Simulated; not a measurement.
# SiNi: what a guessed cell relaxes into, part 2 of 2

Aim: relax a trial structure of SiNi and see where it ends.

DFT PBE, scalar-relativistic, plane waves, PAW. Earlier steps stand in the parts before.

## Step 4: Final relaxation

The end of the coarse run is made exact in the group found at a tolerance of 0.06 Å and reduced to its primitive cell. The moments had died out, so spin is switched off.

input.yaml reads:

```yaml
crystal:
  lattice:
    - [0.0, 2.3717293431, 2.3717293431]
    - [2.3717293431, 0.0, 2.3717293431]
    - [2.3717293431, 2.3717293431, 0.0]
  atoms:
    - { symbol: Si, position: [0.0, 0.0, 0.0] }
    - { symbol: Ni, position: [0.5, 0.5, 0.5] }
basis:
  ecutwfc: 420
kpoints:
  mp_grid: { grid: [20, 20, 20] }
hamiltonian:
  xc: pbe
scf:
  occupations: { method: gaussian, width: 0.1 }
output:
  forces: true
  stress: true
  eigenvalues: true
  write_density: true
  write_potential: true
  elf: true
  volumetric_format: npy
relax:
  adjacent_minimum: "off"
  f_tol: 0.01
  max_steps: 80
  cell: { stress_tol: 0.05 }
```

Started as:

```console
$ dft run input.yaml --threads 1 --pin off --max-ram 2560MiB --backend cpu --events-out ev --progress --plain --runs-dir out
```

Log, cut to the lines that bear on the results:

```text
Warning: RAYON_NUM_THREADS=1 ignored (pool sized by the plan → 1); use --threads N
[...]
Pseudopotentials: kind: paw
Pseudopotential: Si, paw, valence charge 4, recommended cutoff 420 eV (normal), Si.paw
Pseudopotential: Ni, paw, valence charge 18, recommended cutoff 420 eV (normal), Ni.paw
Functional definition: PBE
[...]
Crystal: 2 atoms, lattice volume = 26.682 Å³
Basis set: ecut = 420 eV, 531 PW (Γ), exchange–correlation on 48×48×48 points (8 copies of the dense FFT grid, shifted against one another)
Bands: 15, of which v1, the nominal top of the filled ones, is band 11 counted from 1 (10 counted from 0)
Symmetry: 48 space group operations
Space group: Fm-3m (ITA 225), of the structure as read, at distance tolerance 3.0e-5 Å
k-points: 256 of 8000
[...]
SCF iter   1: F=—  HF=-6475.498914 eV  |F-HF|=—  |Δ(HF+E_count)|=         —  Δρ=1.10e-2  dr2=1.69e-2  ethr=1.77e-3  ⟨swp⟩=4.7  Hψ=19150  notcnv=0
[...]
--- Stress (GPa, compression-positive) ---
        0.000678       0.000000       0.000000
        0.000000       0.000678       0.000000
        0.000000       0.000000       0.000678
  P = ⅓ Tr σ = 0.0007 GPa (0.007 kbar)
--- Band table (eV; the first three rows and the last of 256) ---
  k-point 0: bands = ["-90.5093", "-50.9201", "-50.9201", "-50.9201", "0.8774", "10.4360", "10.4360", "10.4360", "10.4563", "10.4563", "16.8883", "16.8883", "16.8883", "22.9445", "22.9445"]
[...]
--- Relaxed structure (3 steps of the walk, 3 accepted, 1 SCFs on fresh bases) ---
  F+E_penalty+E_count = -6475.49708930 eV   max|allowed force component| = 1.308e-29 eV/Å   (the final SCF, on the basis selected at the relaxed cell)
  cell:  # Å, volume = 26.6285 Å³
    - [5.885154697994407e-33, 2.3701291808585134, 2.3701291808585134]
    - [2.3701291808585134, 7.643058049343385e-33, 2.3701291808585134]
    - [2.3701291808585134, 2.3701291808585134, 7.006136545231436e-33]
  atoms:
    - { symbol: Si, position: [2.0651146975902608e-38, -1.734696344984941e-38, -2.0651146971286717e-38] }
    - { symbol: Ni, position: [0.5, 0.5, 0.5] }
```

It took 37 s on 1 thread of Intel Xeon Platinum 8175M at 2.50GHz (Skylake/Cascade Lake), shared host; peak memory 0.45 GiB.

Relaxation path:

```
step  E - E(step 1) (eV/cell)  largest force component (eV/Å)  pressure (GPa)  volume (Å³)
   1                   0.0000                          0.0000           -0.28        26.68
   2                   0.0000                          0.0000           -0.12        26.65
   3                  -0.0001                          0.0000            0.00        26.63
   4                   0.0000                          0.0000            0.00        26.63
```

Step 1 is the start. Step 4 repeats the geometry before it on a plane-wave basis chosen anew for that cell, so its energy need not be comparable with the rows above.

Lengths and angles in the start's conventional setting:

|  | before | after | change |
| --- | --- | --- | --- |
| a (Å) | 4.743 | 4.740 | -0.1 % |
| b (Å) | 4.743 | 4.740 | -0.1 % |
| c (Å) | 4.743 | 4.740 | -0.1 % |
| volume (Å³/atom) | 13.34 | 13.31 | -0.2 % |
| shortest distance (Å) | 2.372 | 2.370 | -0.1 % |
| space group (0.01 Å) | Fm-3m | Fm-3m | same |

The run keeps the 48 symmetry operations of the start, so it could not have lowered the symmetry.

Axes a, b and c in the maps are those of this run's conventional cell (a, b, c = 4.740, 4.740, 4.740 Å).

Density in a lattice plane of the grid's cell (edges 4.74 and 4.74 Å, at 0.000 of the third edge), which holds Si and Ni.

Ten even steps from ' ' (0.05 e/Å³) to '@' (50.62 e/Å³):
```
                    ::++##++::                  
                      ..::..                    
                                                
                                                
                                                
                                                
                                                
::..                                          ..
##++::                                      ::++
@@%%--                                      --%%
##++::                                      ::++
::..                                          ..
                                                
                                                
                                                
                                                
                                                
                      ..::..                    
                    ::++##++::                  
                    --%%@@%%--                  
```
Columns run along the first of these edges and rows up along the second, over one cell in 24 and 20 even steps from the bottom left corner. Atoms in the plane (fractional): Si at (0.00, 0.00), Si at (0.50, 0.50), Ni at (0.00, 0.50), Ni at (0.50, 0.00).

ELF in the same plane.

Values, 12 rows by 12 columns:
```
0.33 0.42 0.70 0.46 0.19 0.33 0.43 0.33 0.20 0.46 0.70 0.42
0.72 0.70 0.59 0.37 0.20 0.19 0.20 0.20 0.20 0.37 0.59 0.70
0.50 0.46 0.37 0.29 0.37 0.46 0.50 0.46 0.37 0.29 0.37 0.46
0.20 0.19 0.20 0.37 0.59 0.70 0.72 0.70 0.59 0.37 0.20 0.20
0.43 0.33 0.19 0.46 0.70 0.42 0.33 0.42 0.70 0.46 0.20 0.33
0.73 0.43 0.20 0.50 0.72 0.33 0.65 0.33 0.72 0.50 0.20 0.43
0.43 0.33 0.20 0.46 0.70 0.42 0.33 0.42 0.70 0.46 0.19 0.33
0.20 0.20 0.20 0.37 0.59 0.70 0.72 0.70 0.59 0.37 0.20 0.19
0.50 0.46 0.37 0.29 0.37 0.46 0.50 0.46 0.37 0.29 0.37 0.46
0.72 0.70 0.59 0.37 0.20 0.20 0.20 0.19 0.20 0.37 0.59 0.70
0.33 0.42 0.70 0.46 0.20 0.33 0.43 0.33 0.19 0.46 0.70 0.42
0.65 0.33 0.72 0.50 0.20 0.43 0.73 0.43 0.20 0.50 0.72 0.33
```
Columns run along the first of these edges and rows up along the second, over one cell in 12 and 12 even steps from the bottom left corner. Atoms in the plane (fractional): Si at (0.00, 0.00), Si at (0.50, 0.50), Ni at (0.00, 0.50), Ni at (0.50, 0.00).

Both are smooth fields of the valence electrons: close to the nuclei they are not physical.

Maxima of ELF outside the ion cores: 0.72 on the Si–Ni line, 1.0 Å from Si.

## Step 5: What came out

This closing draws on all 2 parts. Changes of volume or cell count from the first structure of part 1.

| quantity | value |
| --- | --- |
| symmetry at the end (tolerance 0.05 Å) | space group Fm-3m (No. 225) |
| conventional cell | a = 4.740 Å, b = 4.740 Å, c = 4.740 Å, α = 90.00°, β = 90.00°, γ = 90.00° |
| volume | 13.31 Å³/atom |
| energy over the elements | +0.02 eV/atom |
| gap on the mesh | none (metal) |

What this shows: The space group Fm-3m (No. 225) is kept, and the volume per atom grows by 30.3 % from the first guess. The formation energy of this structure is too near zero to say whether it is bound against the elements. No finished test with a distortion of lower symmetry is shown, so the end may be a saddle point. A spin-polarised run here lost its starting moments, which speaks against magnetism, though one start doesn't rule it out. Other magnetic orders were not searched.
